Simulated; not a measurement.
# HgSb2: one candidate structure, part 2 of 2

Aim: relax HgSb2 from this start, cubic Laves (C15) type (Fd-3m, No. 227), and see where it ends.

DFT PBE, scalar-relativistic, plane waves, PAW. Earlier steps stand in the parts before.

## (4) The relaxation

Contents of input.yaml:

```yaml
crystal:
  lattice:
    - [0.0, 4.4775436147, 4.4775436147]
    - [4.4775436147, 0.0, 4.4775436147]
    - [4.4775436147, 4.4775436147, 0.0]
  atoms:
    - { symbol: Hg, position: [0.5, 0.5, 0.5] }
    - { symbol: Hg, position: [0.75, 0.75, 0.75] }
    - { symbol: Sb, position: [0.125, 0.125, 0.125] }
    - { symbol: Sb, position: [0.625, 0.125, 0.125] }
    - { symbol: Sb, position: [0.125, 0.125, 0.625] }
    - { symbol: Sb, position: [0.125, 0.625, 0.125] }
basis:
  ecutwfc: 420
kpoints:
  mp_grid: { grid: [8, 8, 8] }
hamiltonian:
  xc: pbe
scf:
  occupations: { method: gaussian, width: 0.1 }
output:
  forces: true
  stress: true
  eigenvalues: true
relax:
  adjacent_minimum: "off"
  f_tol: 0.01
  max_steps: 80
  cell: { stress_tol: 0.05 }
```

On the command line:

```sh
dft run input.yaml --threads 1 --pin off --max-ram 2560MiB --backend cpu --events-out ev --progress --plain --runs-dir out
```

Log (excerpt; [...] marks lines left out):

```text
Warning: RAYON_NUM_THREADS=1 ignored (pool sized by the plan → 1); use --threads N
[...]
Pseudopotentials: kind: paw
Pseudopotential: Hg, paw, valence charge 20, recommended cutoff 420 eV (normal), Hg.paw
Pseudopotential: Sb, paw, valence charge 15, recommended cutoff 420 eV (normal), Sb.paw
Functional definition: PBE
[...]
Crystal: 6 atoms, lattice volume = 179.535 Å³
Basis set: ecut = 420 eV, 3479 PW (Γ), exchange–correlation on 90×90×90 points (8 copies of the dense FFT grid, shifted against one another)
Bands: 60, of which v1, the nominal top of the filled ones, is band 50 counted from 1 (49 counted from 0)
Symmetry: 48 space group operations
Space group: Fd-3m (ITA 227), of the structure as read, at distance tolerance 5.6e-5 Å
k-points: 29 of 512
[...]
SCF iter   1: F=—  HF=-53563.545460 eV  |F-HF|=—  |Δ(HF+E_count)|=         —  Δρ=1.58e-3  dr2=1.04e-2  ethr=1.77e-3  ⟨swp⟩=9.1  Hψ=7239  notcnv=0  defer=11
[...]
  P = ⅓ Tr σ = 0.0214 GPa (0.214 kbar)
--- Band table (eV; the first three rows and the last of 29) ---
[...]
--- Relaxed structure (2 steps of the walk, 2 accepted, 1 SCFs on fresh bases) ---
  F+E_penalty+E_count = -53563.54585196 eV   max|allowed force component| = 3.566e-17 eV/Å   (the final SCF, on the basis selected at the relaxed cell)
  cell:  # Å, volume = 177.8615 Å³
    - [8.916901057567283e-35, 4.463586409075773, 4.463586409075773]
    - [4.463586409075773, 7.006136545231437e-35, 4.463586409075773]
    - [4.463586409075773, 4.463586409075773, 1.9107645123358464e-35]
  atoms:
    - { symbol: Hg, position: [0.49999999999999994, 0.49999999999999994, 0.49999999999999994] }
    - { symbol: Hg, position: [0.7499999999999999, 0.7499999999999999, 0.7499999999999999] }
    - { symbol: Sb, position: [0.12499999999999999, 0.12499999999999999, 0.12499999999999999] }
    - { symbol: Sb, position: [0.6249999999999999, 0.125, 0.125] }
    - { symbol: Sb, position: [0.12499999999999999, 0.12499999999999999, 0.6249999999999999] }
    - { symbol: Sb, position: [0.125, 0.6249999999999999, 0.125] }
```

It took 28 s on 1 thread of Intel Xeon 6975P-C (Granite Rapids), shared host; peak memory 0.61 GiB.

Relaxation path:

| step | energy from step 1 (eV/cell) | largest force component (eV/Å) | pressure (GPa) | volume (Å³) |
| --- | --- | --- | --- | --- |
| 1 | 0.0000 | 0.0000 | -0.36 | 179.54 |
| 2 | -0.0022 | 0.0000 | 0.02 | 177.86 |
| 3 | -0.0018 | 0.0000 | 0.02 | 177.86 |

Step 1 is the start. Step 3 repeats the geometry before it on a plane-wave basis chosen anew for that cell, so its energy need not be comparable with the rows above.

Lengths and angles in the start's conventional setting:

|  | before | after | change |
| --- | --- | --- | --- |
| a (Å) | 8.955 | 8.927 | -0.3 % |
| b (Å) | 8.955 | 8.927 | -0.3 % |
| c (Å) | 8.955 | 8.927 | -0.3 % |
| volume (Å³/atom) | 29.92 | 29.64 | -0.9 % |
| shortest distance (Å) | 3.166 | 3.156 | -0.3 % |
| space group (0.01 Å) | Fd-3m | Fd-3m | same |

Forces and stress were held to the start's 48 operations: a distortion of lower symmetry was not tested.

## (5) Changed: xc revpbe, lower_state_search off

Contents of input.yaml:

```yaml
crystal:
  lattice:
    - [0.0, 4.4635864091, 4.4635864091]
    - [4.4635864091, 0.0, 4.4635864091]
    - [4.4635864091, 4.4635864091, 0.0]
  atoms:
    - { symbol: Hg, position: [0.5, 0.5, 0.5] }
    - { symbol: Hg, position: [0.75, 0.75, 0.75] }
    - { symbol: Sb, position: [0.125, 0.125, 0.125] }
    - { symbol: Sb, position: [0.625, 0.125, 0.125] }
    - { symbol: Sb, position: [0.125, 0.125, 0.625] }
    - { symbol: Sb, position: [0.125, 0.625, 0.125] }
basis:
  ecutwfc: 420
kpoints:
  mp_grid: { grid: [8, 8, 8] }
hamiltonian:
  xc: revpbe
scf:
  occupations: { method: gaussian, width: 0.1 }
  lower_state_search: "off"
output:
  forces: true
  eigenvalues: true
  stress: true
```

On the command line:

```sh
dft run input.yaml --threads 1 --pin off --max-ram 2560MiB --backend cpu --events-out ev --progress --plain --runs-dir out
```

Log (excerpt; [...] marks lines left out):

```text
Warning: RAYON_NUM_THREADS=1 ignored (pool sized by the plan → 1); use --threads N
[...]
[... 3 set-up lines as earlier in the session ...]
Functional definition: revPBE
[...]
Crystal: 6 atoms, lattice volume = 177.861 Å³
Basis set: ecut = 420 eV, 3479 PW (Γ), exchange–correlation on 90×90×90 points (8 copies of the dense FFT grid, shifted against one another)
Bands: 60, of which v1, the nominal top of the filled ones, is band 50 counted from 1 (49 counted from 0)
[... 2 set-up lines as earlier in the session ...]
k-points: 29 of 512
[...]
SCF iter   1: F=—  HF=-53609.142140 eV  |F-HF|=—  |Δ(HF+E_count)|=         —  Δρ=1.95e-3  dr2=1.07e-2  ethr=1.77e-3  ⟨swp⟩=9.3  Hψ=7257  notcnv=0  defer=12
[...]
SCF iter   7: F=-53609.141199 eV  HF=-53609.141199 eV  |F-HF|=2.92e-8  |Δ(HF+E_count)|=   3.54e-7  Δρ=4.26e-6  dr2=3.64e-8  ethr=1.00e-10  ⟨swp⟩=10.5  Hψ=7451  notcnv=0
[...]
SCF converged after 7 iterations
Free energy (F): -53609.141199 eV
[...]
E sigma→0 (E₀):  -53609.134186 eV
Entropy (-TS):   -0.014027 eV (-2.338 meV/atom)
Fermi energy:    10.226598 eV
[...]
--- Forces (eV/Å), atoms counted from 1 ---
  atom   1  Hg    -0.00000000     0.00000000    -0.00000000
  atom   2  Hg    -0.00000000     0.00000000    -0.00000000
  atom   3  Sb     0.00000000    -0.00000000    -0.00000000
  atom   4  Sb     0.00000000     0.00000000     0.00000000
  atom   5  Sb     0.00000000     0.00000000     0.00000000
  atom   6  Sb    -0.00000000    -0.00000000     0.00000000
[...]
--- Stress (GPa, compression-positive) ---
        1.131517       0.000000       0.000000
       -0.000000       1.131517      -0.000000
       -0.000000      -0.000000       1.131517
  P = ⅓ Tr σ = 1.1315 GPa (11.315 kbar)
--- Band table (eV; the first three rows and the last of 29) ---
[...]
```

Wall time 8.4 s (1 thread of Intel Xeon 6975P-C (Granite Rapids), shared host); peak memory 0.59 GiB.

```
    run     ending   energy change  pressure (GPa)  gap (eV)  force (eV/Å)  cycles   time
 step 4  converged               -             0.0      0.00          0.00       -   28 s
variant  converged  not comparable             1.1      0.00          0.00       7  8.4 s
```

Total energies don't compare across a change of functional; the pressure goes from 0.0 to 1.1 GPa. The search for lower states changed too.

## (6) Results

This closing draws on all 2 parts. Changes of volume or cell count from the first structure of part 1.

Formation energies count from the elements, computed with the same settings in runs not shown here.

| quantity | value |
| --- | --- |
| cell (conventional) | a = 8.927 Å, b = 8.927 Å, c = 8.927 Å, α = 90.00°, β = 90.00°, γ = 90.00° |
| space group | Fd-3m (No. 227) |
| volume | 29.64 Å³/atom |
| gap on the mesh | none (metal) |
| formation energy from the elements | +0.216 eV/atom |

In words: The space group stayed Fd-3m, and from the first guess the volume went from 27.17 to 29.64 Å³/atom. The formation energy of +0.22 eV/atom is positive, so the elements lie lower than this structure; another structure of the compound can lie lower. Spin-orbit coupling is left out for Hg, Sb.
